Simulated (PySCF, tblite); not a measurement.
**C₃H₁₁NSeSi₂: geometry, infrared bands and NMR shifts**

Wanted: the infrared bands and NMR shifts of C₃H₁₁NSeSi₂ (`C=CCN[SiH2][Se][SiH3]`), by calculation.

The runs use tblite 0.8.0 and PySCF 2.14.0, with density-fitted response routines of our own; the level of theory stands in each step. All values are computed, except where a source is named. Atoms count from 0, in the outputs and in this text.

## (1) The starting structure

18 atoms, charge 0, multiplicity 1; geometry from: force field or distance geometry start.

Bonds of the start (Å): C0–C1 1.33, C1–C2 1.47, C2–N3 1.41, N3–Si4 1.77, Si4–Se5 2.28, Se5–Si6 2.30, C0–H7 1.12, C0–H8 1.06, C1–H9 1.10, C2–H10 1.12, C2–H11 1.14, N3–H12 1.05, Si4–H13 1.50, Si4–H14 1.48, Si6–H15 1.46, Si6–H16 1.47, Si6–H17 1.47.

## (2) Optimising the geometry with GFN2-xTB

Job settings and geometry (Å):

```
{"job": {"kind": "relax", "xc": "GFN2-xTB", "basis": "xTB"}, "charge": 0, "multiplicity": 1}
C     -1.364000     1.495500     0.150400
C     -2.245300     0.864300    -0.613200
C     -2.301100    -0.585400    -0.858000
N     -1.285900    -1.332800    -0.224500
Si     0.369500    -1.021400    -0.772800
Se     1.860700    -0.849700     0.946000
Si     3.694900     0.391600     0.320700
H     -1.479600     2.602300     0.223900
H     -0.567500     1.078200     0.713900
H     -3.011300     1.484300    -1.096900
H     -2.321900    -0.825000    -1.949400
H     -3.302700    -0.928500    -0.441700
H     -1.478700    -2.360700    -0.353900
H      0.807100    -2.222300    -1.552100
H      0.385300     0.171000    -1.647900
H      4.553600     0.680800     1.470900
H      3.189900     1.684200    -0.158600
H      4.488300    -0.320200    -0.698000
```

Run with:

```console
$ OMP_NUM_THREADS=1 python probes_run.py task.json out
```

One launch serves the whole session: the jobs run in the order shown.

Output:

```text
step      E/eV     max force
  0    -588.07553    2.535
  1    -588.23946    0.614
  2    -588.26268    0.506
  3    -588.29317    0.440
  4    -588.31911    0.546
  5    -588.35103    0.614
  6    -588.38782    0.454
  7    -588.41160    0.281
  8    -588.42510    0.280
  9    -588.43600    0.331
 10    -588.44903    0.330
 11    -588.46200    0.261
 12    -588.47362    0.255
 13    -588.48322    0.277
 14    -588.49219    0.279
 15    -588.49997    0.388
 16    -588.50709    0.195
 17    -588.51181    0.148
 18    -588.51676    0.168
 19    -588.52090    0.164
 20    -588.52770    0.200
 21    -588.53310    0.220
 22    -588.53875    0.219
 23    -588.54398    0.195
 24    -588.54745    0.551
 25    -588.55075    0.228
 26    -588.55591    0.159
 27    -588.56085    0.321
 28    -588.56541    0.362
 29    -588.57190    0.350
 30    -588.58069    0.223
 31    -588.58612    0.541
 32    -588.57910    0.987
 33    -588.59438    0.167
 34    -588.59719    0.144
 35    -588.60367    0.125
 36    -588.61181    0.157
 37    -588.61654    0.151
 38    -588.62269    0.145
 39    -588.62668    0.120
 40    -588.62914    0.456
 41    -588.63242    0.137
 42    -588.63604    0.130
 43    -588.64471    0.187
 44    -588.64961    0.189
 45    -588.65762    0.159
 46    -588.66127    0.107
 47    -588.66355    0.084
 48    -588.66498    0.081
 49    -588.66652    0.109
 50    -588.66792    0.157
 51    -588.66941    0.194
 52    -588.67102    0.177
 53    -588.67260    0.150
 54    -588.67388    0.090
 55    -588.67485    0.081
 56    -588.67563    0.074
 57    -588.67642    0.062
 58    -588.67730    0.071
 59    -588.67835    0.083
 60    -588.67955    0.094
 61    -588.68093    0.105
 62    -588.68258    0.110
 63    -588.68454    0.102
 64    -588.68662    0.098
 65    -588.68861    0.103
 66    -588.69038    0.108
 67    -588.69197    0.092
 68    -588.69336    0.089
 69    -588.69439    0.075
 70    -588.69493    0.042
 71    -588.69524    0.038
 72    -588.69561    0.054
 73    -588.69612    0.059
 74    -588.69668    0.048
 75    -588.69709    0.034
 76    -588.69732    0.033
 77    -588.69748    0.035
 78    -588.69766    0.035
 79    -588.69793    0.043
 80    -588.69828    0.048
 81    -588.69865    0.046
 82    -588.69896    0.046
 83    -588.69922    0.037
 84    -588.69945    0.035
 85    -588.69968    0.041
 86    -588.69986    0.037
 87    -588.70006    0.028
 88    -588.70029    0.037
 89    -588.70058    0.041
 90    -588.70094    0.040
 91    -588.70132    0.041
 92    -588.70165    0.038
 93    -588.70196    0.039
 94    -588.70237    0.056
 95    -588.70294    0.067
 96    -588.70367    0.067
 97    -588.70445    0.058
 98    -588.70517    0.047
 99    -588.70574    0.051
100    -588.70616    0.047
101    -588.70652    0.039
102    -588.70682    0.041
103    -588.70707    0.050
104    -588.70732    0.044
105    -588.70769    0.028
106    -588.70788    0.054
107    -588.70812    0.040
108    -588.70831    0.037
109    -588.70853    0.043
110    -588.70875    0.041
111    -588.70897    0.033
112    -588.70916    0.028
113    -588.70931    0.024
114    -588.70946    0.025
115    -588.70963    0.027
116    -588.70983    0.033
117    -588.71006    0.037
118    -588.71031    0.042
119    -588.71059    0.048
120    -588.71094    0.052
121    -588.71142    0.068
122    -588.71194    0.077
123    -588.71245    0.055
124    -588.71279    0.056
125    -588.71312    0.046
126    -588.71361    0.056
127    -588.71427    0.048
128    -588.71495    0.055
129    -588.71550    0.048
130    -588.71588    0.052
131    -588.71614    0.046
132    -588.71636    0.038
133    -588.71656    0.027
134    -588.71676    0.029
135    -588.71698    0.038
136    -588.71725    0.031
137    -588.71746    0.033
138    -588.71760    0.024
139    -588.71771    0.024
140    -588.71782    0.019
141    -588.71796    0.017
142    -588.71806    0.016
143    -588.71813    0.017
144    -588.71818    0.018
145    -588.71824    0.015
146    -588.71830    0.015
147    -588.71836    0.014
148    -588.71841    0.017
149    -588.71848    0.017
150    -588.71855    0.020
151    -588.71864    0.022
152    -588.71873    0.020
153    -588.71883    0.021
154    -588.71895    0.027
155    -588.71907    0.026
156    -588.71920    0.029
157    -588.71935    0.031
158    -588.71952    0.028
159    -588.71972    0.030
160    -588.71996    0.036
161    -588.72024    0.039
162    -588.72065    0.051
163    -588.72127    0.068
164    -588.72196    0.068
165    -588.72250    0.071
166    -588.72303    0.051
167    -588.72339    0.024
168    -588.72355    0.045
169    -588.72372    0.022
170    -588.72386    0.025
171    -588.72396    0.027
172    -588.72407    0.025
173    -588.72421    0.020
174    -588.72434    0.026
175    -588.72444    0.025
176    -588.72452    0.021
177    -588.72460    0.021
178    -588.72468    0.020
179    -588.72476    0.019
180    -588.72485    0.023
181    -588.72497    0.030
182    -588.72513    0.036
183    -588.72536    0.039
184    -588.72575    0.058
185    -588.72641    0.089
186    -588.72738    0.104
187    -588.72852    0.081
188    -588.72945    0.075
189    -588.72981    0.071
190    -588.73040    0.070
191    -588.73088    0.050
192    -588.73173    0.039
193    -588.73231    0.047
194    -588.73324    0.060
195    -588.73397    0.067
196    -588.73445    0.077
197    -588.73488    0.084
198    -588.73508    0.064
199    -588.73552    0.042
200    -588.73577    0.041
201    -588.73605    0.032
202    -588.73629    0.034
203    -588.73648    0.037
204    -588.73665    0.031
205    -588.73675    0.019
206    -588.73683    0.034
207    -588.73695    0.017
208    -588.73704    0.014
209    -588.73708    0.009
```

Step by step: (not every step is listed)

| step | energy from step 0 (eV) | largest force (eV/Å) |
| --- | --- | --- |
| 0 | 0.0000 | 2.5351 |
| 1 | -0.1639 | 0.6137 |
| 2 | -0.1872 | 0.5062 |
| 3 | -0.2176 | 0.4401 |
| 4 | -0.2436 | 0.5460 |
| 5 | -0.2755 | 0.6140 |
| 6 | -0.3123 | 0.4539 |
| 7 | -0.3361 | 0.2807 |
| 8 | -0.3496 | 0.2803 |
| 27 | -0.4853 | 0.3206 |
| 46 | -0.5857 | 0.1074 |
| 65 | -0.6131 | 0.1034 |
| 84 | -0.6239 | 0.0347 |
| 103 | -0.6315 | 0.0505 |
| 122 | -0.6364 | 0.0771 |
| 141 | -0.6424 | 0.0166 |
| 160 | -0.6444 | 0.0358 |
| 179 | -0.6492 | 0.0194 |
| 198 | -0.6596 | 0.0645 |
| 204 | -0.6611 | 0.0312 |
| 205 | -0.6612 | 0.0189 |
| 206 | -0.6613 | 0.0344 |
| 207 | -0.6614 | 0.0175 |
| 208 | -0.6615 | 0.0144 |
| 209 | -0.6616 | 0.0095 |

Distances of close pairs at the start and the end, largest changes first:

```
   bond  before (Å)  after (Å)  change (Å)
 N3–Si4       1.771      1.703      -0.068
 N3–H12       1.054      1.011      -0.043
 C2–H11       1.138      1.098      -0.040
  C0–H7       1.115      1.076      -0.039
Si4–H13       1.497      1.463      -0.034
Se5–Si6       2.301      2.268      -0.034
  C1–C2       1.471      1.503      +0.032
  C2–N3       1.411      1.438      +0.027
```

The end geometry stands in the next job.

## (3) Vibrational analysis with GFN2-xTB

Job settings and geometry (Å):

```
{"job": {"kind": "ir", "xc": "GFN2-xTB", "basis": "xTB"}, "charge": 0, "multiplicity": 1}
C     -2.229964     1.657784    -0.046414
C     -2.718980     0.666032    -0.764844
C     -2.117132    -0.706111    -0.888517
N     -0.917611    -0.924638    -0.126271
Si     0.627513    -0.519885    -0.718230
Se     1.982736    -0.817549     1.109505
Si     3.970235    -0.201480     0.207738
H     -2.716971     2.616326     0.000971
H     -1.322127     1.556910     0.525432
H     -3.633133     0.791936    -1.329842
H     -1.881531    -0.890000    -1.941109
H     -2.873410    -1.444215    -0.590735
H     -1.080139    -0.887609     0.870494
H      1.004197    -1.477244    -1.758907
H      0.852220     0.845999    -1.207966
H      4.974633    -0.729668     1.117142
H      4.010276     1.255240     0.126612
H      4.060429    -0.785510    -1.126234
```

Output:

```text
mode    cm-1     km/mol
  1      17.6      1.53
  2      37.0      1.42
  3      52.1      0.25
  4      66.9      0.92
  5      90.2      1.06
  6     114.2      0.25
  7     148.4      0.60
  8     242.0      3.26
  9     287.3      1.86
 10     372.1     50.98
 11     391.7     38.17
 12     452.0     78.59
 13     498.6     15.50
 14     522.8     64.33
 15     535.1     42.39
 16     554.7      9.04
 17     578.6      7.86
 18     587.9     30.10
 19     709.9    477.33
 20     749.2    477.39
 21     757.0    345.36
 22     777.8    124.07
 23     812.0    211.41
 24     842.7    142.43
 25     896.1     11.07
 26     933.0      7.45
 27     978.4     13.38
 28    1023.4     21.90
 29    1037.4     27.79
 30    1170.5      0.68
 31    1185.7    105.79
 32    1281.1      5.31
 33    1312.2     10.16
 34    1363.8    125.01
 35    1408.6      2.37
 36    1458.6      6.29
 37    1720.0     10.84
 38    2187.5    246.59
 39    2246.1    130.34
 40    2287.5    319.55
 41    2292.8    220.68
 42    2338.1    221.41
 43    2895.0     44.66
 44    2948.7     36.76
 45    3057.5     43.84
 46    3102.3     18.08
 47    3129.4     52.79
 48    3421.8     14.87
```

Which atoms move in the most intense modes:

```
cm⁻¹  km/mol               atoms
 710   477.3  H14 47 %, H13 41 %
 749   477.4  H15 43 %, H17 42 %
 757   345.4  H15 52 %, H16 34 %
 812   211.4  H13 43 %, H14 43 %
2188   246.6            H14 88 %
2288   319.6  H16 84 %, H17 11 %
2293   220.7  H17 84 %, H16 12 %
2338   221.4            H15 96 %
```

## (4) Shielding tensors: PBE0/pcSseg-1

Same as in step 3 but for these lines:

```diff
@@ -1,2 +1,2 @@
-{"job": {"kind": "ir", "xc": "GFN2-xTB", "basis": "xTB"}, "charge": 0, "multiplicity": 1}
+{"job": {"kind": "nmr", "xc": "PBE0", "basis": "pcSseg-1"}, "charge": 0, "multiplicity": 1}
 C     -2.229964     1.657784    -0.046414
```

Level: GIAO PBE0/pcSseg-1 NMR shielding, non-relativistic, gas phase.

Output:

```text
coarse grid: 68008 points
cycle   1  E = -3155.1648399861  dE = -4.222e-01  |g| = 7.624e-01  |ddm| = 3.937e+00
cycle   2  E = -3155.1562315431  dE =  8.608e-03  |g| = 5.838e-01  |ddm| = 9.177e-01
cycle   3  E = -3155.2117207156  dE = -5.549e-02  |g| = 2.006e-01  |ddm| = 6.648e-01
cycle   4  E = -3155.2200417448  dE = -8.321e-03  |g| = 4.113e-02  |ddm| = 1.932e-01
cycle   5  E = -3155.2203326167  dE = -2.909e-04  |g| = 1.089e-02  |ddm| = 3.975e-02
cycle   6  E = -3155.2203605491  dE = -2.793e-05  |g| = 2.891e-03  |ddm| = 1.072e-02
cycle   7  E = -3155.2203621052  dE = -1.556e-06  |g| = 1.222e-03  |ddm| = 3.141e-03
final grid: 140640 points
cycle   8  E = -3155.2203265230  dE =  5.492e-07  |g| = 1.940e-03  |ddm| = 3.115e-03
cycle   9  E = -3155.2203247164  dE =  1.807e-06  |g| = 3.270e-03  |ddm| = 4.178e-03
cycle  10  E = -3155.2203274952  dE = -2.779e-06  |g| = 1.577e-04  |ddm| = 2.626e-03
cycle  11  E = -3155.2203275015  dE = -6.288e-09  |g| = 1.897e-05  |ddm| = 1.506e-04
cycle  12  E = -3155.2203275015  dE = -5.275e-11  |g| = 5.847e-06  |ddm| = 2.182e-05
converged SCF energy = -3155.2203275015

GIAO shielding tensors (ppm)
atom      isotropic    diamagn.    paramagn.     s11        s22        s33       span
  0 C       68.629     256.735    -188.106    -46.442     72.911    179.418    225.860
  1 C       40.787     257.280    -216.492    -79.398     50.212    151.548    230.946
  2 C      137.688     241.706    -104.018    119.071    135.825    158.169     39.099
  3 N      245.735     327.813     -82.079    200.304    255.948    280.952     80.648
  4 Si     373.484     881.866    -508.381    335.797    351.879    432.777     96.980
  5 Se    2462.623    3006.472    -543.850   2226.334   2502.179   2659.356    433.022
  6 Si     416.537     879.730    -463.194    379.331    412.219    458.060     78.729
  7 H       26.127      28.209      -2.082     24.262     25.175     28.943      4.681
  8 H       26.056      34.460      -8.404     23.541     24.781     29.845      6.304
  9 H       25.556      28.305      -2.748     24.009     25.401     27.260      3.252
 10 H       28.280      29.587      -1.308     23.203     27.901     33.736     10.533
 11 H       27.858      27.910      -0.052     21.643     26.980     34.950     13.307
 12 H       31.285      36.469      -5.185     21.869     32.029     39.956     18.088
 13 H       26.333      30.866      -4.533     21.955     25.091     31.953      9.998
 14 H       26.108      32.084      -5.977     21.639     26.003     30.681      9.041
 15 H       27.117      28.257      -1.139     22.728     24.600     34.025     11.297
 16 H       27.011      28.846      -1.835     22.123     24.934     33.975     11.852
 17 H       27.156      28.437      -1.281     22.638     25.164     33.666     11.029
```

Wall time 85 s (1 thread of Arm Neoverse N1, shared host); peak memory 1 GiB.

Shifts follow as δ = σ(reference) − σ, with reference shieldings (ppm) from runs at the same level and on the same kind of geometry: ¹H TMS 31.72, ¹³C TMS 186.9, ²⁹Si TMS 349.2, ¹⁵N NH3 267.7, ⁷⁷Se Me2Se 1758. The references are single molecules in the gas phase, so shifts against H2O, NH3, PH3, H3PO4 or CFCl3 are not on the usual liquid scales and can be off by tens of ppm. Atoms listed in one row are averaged.

```
        atoms                                 environment  σ (ppm)  δ (ppm)
           C1                                   alkene CH     40.8    146.1
           C0                        terminal =CH2 carbon     68.6    118.3
           C2                 allylic sp3 CH2 bonded to N    137.7     49.2
           H9                    hydrogen on an alkene CH    25.56     6.16
           H8          hydrogen on a terminal =CH2 carbon    26.06     5.66
           H7          hydrogen on a terminal =CH2 carbon    26.13     5.59
     H13, H14       hydrogen on a silicon bonded to N, Se    26.22     5.50
H15, H16, H17          hydrogen on a silicon bonded to Se    27.09     4.62
     H10, H11  hydrogen on an allylic sp3 CH2 bonded to N    28.07     3.65
          H12      hydrogen on a nitrogen bonded to C, Si    31.28     0.43
           N3                 nitrogen bonded to C, Si, H    245.7     22.0
          Si4                silicon bonded to N, Se, 2 H    373.5    -24.3
          Si6                   silicon bonded to Se, 3 H    416.5    -67.4
          Se5                     selenium bonded to 2 Si     2463     -704
```

Charges from the same density, by scheme (e):

```csv
atoms,Mulliken,IAO,Hirshfeld,ESP fit
C0,-0.15,-0.33,-0.11,-0.49
C1,-0.28,-0.15,-0.05,0.01
C2,0.05,-0.15,-0.02,-0.10
N3,-0.68,-0.67,-0.24,-0.59
Si4,0.75,0.79,0.32,0.20
Se5,-0.65,-0.36,-0.15,-0.32
Si6,0.50,0.50,0.28,0.31
```

Mayer bond orders: C0–C1 2.00, C1–C2 1.01, C2–N3 0.98, N3–Si4 1.00, Si4–Se5 0.90, Se5–Si6 0.95.

Orbitals, density, ELF and potential are computed afterwards from the orbital file.

Frontier orbitals at PBE0/pcSseg-1, with the share of their density that lies nearest to each atom:

```csv
orbital,energy (eV),lies on
HOMO,-6.75,Se5 81 %
LUMO,-0.05,"Se5 17 %; Si4 15 %; H13, H14 about 11 % each"
```

ELF in a plane through or near 6 of the atoms.

Ten even steps from '0' (0.00) to '9' (1.00):
```
0000000000000000000000000000
0000000000000000000000000000
0000000000000000000000000000
0000000000000000006950000000
0000004510000000019991000000
0000039950000008859991000000
0000049950000009965950000000
0000148951100006941510000000
0005742244323210158654000000
0017947745452243031188300000
0004751154645177479578200000
0001234433527186716312000000
0000013201241365536400000000
0000000000066222156710000000
0000000000055000013410000000
0000000000022000000000000000
0000000000000000000000000000
0000000000000000000000000000
0000000000000000000000000000
0000000000000000000000000000
```
The map spans 15.5 Å across and 9.9 Å up, centred on the molecule. Atoms in the plane (x, y in Å): C0 (2.4, 1.5), C1 (2.8, 0.3), C2 (2.1, -1.0), Si4 (-0.6, -0.6), Si6 (-4.0, 0.3), H7 (3.0, 2.4).

log10 of the density (e/Å³) in the same plane.

Ten even steps from ' ' (-4.0) to '@' (1.5):
```
                                                        
                                                        
                                ....::::..              
          ..::::....          ::::--====--::            
        ..::------::..    ..::--====++++==--..          
      ..::--==++==--::::::::--==++**####++--..          
    ..::--==++**++==----------++**######++--..          
    ::--==++****++============++**##%%##++==::..        
  ..::==++**####**++++++++++++++++**####**++--..        
  ..::==++**@@@@************++++++**####**++--::        
  ..::==++**##**********%%##**##**######**++--..        
  ..::--==++****++++****@@########%%##**++==::..        
    ..::--==++++====++**********##%%##**==--..          
      ..::----------==++++++++++++****++==::            
        ..::::::::----==++========++++==--..            
            ........::------::::--------::              
                  ....::::::......::::....              
                      ....                              
                                                        
                                                        
```
The map spans 15.5 Å across and 9.9 Å up, centred on the molecule. Atoms in the plane (x, y in Å): C0 (2.4, 1.5), C1 (2.8, 0.3), C2 (2.1, -1.0), Si4 (-0.6, -0.6), Si6 (-4.0, 0.3), H7 (3.0, 2.4).

On the surface of density 0.002 e/bohr³ the electrostatic potential runs from -0.94 V near Se5 to 1.39 V near H12.

## (5) Results

| quantity | value |
| --- | --- |
| strongest single infrared mode (GFN2-xTB) | 749 cm⁻¹, 477 km/mol |
| zero-point energy (GFN2-xTB) | 79.9 kcal/mol |
| ¹³C shifts against TMS (PBE0/pcSseg-1) | 146.1, 118.3, 49.2 ppm |
| ¹H shifts against TMS (PBE0/pcSseg-1, means over atoms taken as alike) | 6.16, 5.66, 5.59, 5.50, 4.62, 3.65, 0.43 ppm |
| ¹⁵N shifts against NH3 (PBE0/pcSseg-1) | 22.0 ppm |
| ²⁹Si shifts against TMS (PBE0/pcSseg-1) | -24.3, -67.4 ppm |
| ⁷⁷Se shifts against Me2Se (PBE0/pcSseg-1) | -704 ppm |
| surface potential, least and greatest | -0.94 V and 1.39 V |

In words: Relaxing lowered the energy by 0.662 eV in 209 steps; the close pair that moved most is N3–Si4, from 1.771 to 1.703 Å. No mode is imaginary among the 48: a minimum at this level. The strongest single mode, at 749 cm⁻¹, moves mainly H15 and H17. GFN2-xTB is a fitted tight-binding method: band positions and strengths are rough. Its intensities can rank the bands wrongly. C1 (alkene CH) lies farthest downfield among carbon, at 146.1 ppm; an sp2 carbon of a C=C bond. H9 (hydrogen on an alkene CH) lies farthest downfield among hydrogen, at 6.16 ppm; olefinic region. At PBE0/pcSseg-1: Shielding is most anisotropic at Se5 (span 433 ppm, paramagnetic term -544 ppm). Spin-orbit coupling is left out, which matters for shieldings and couplings at and beside the heavy atoms.
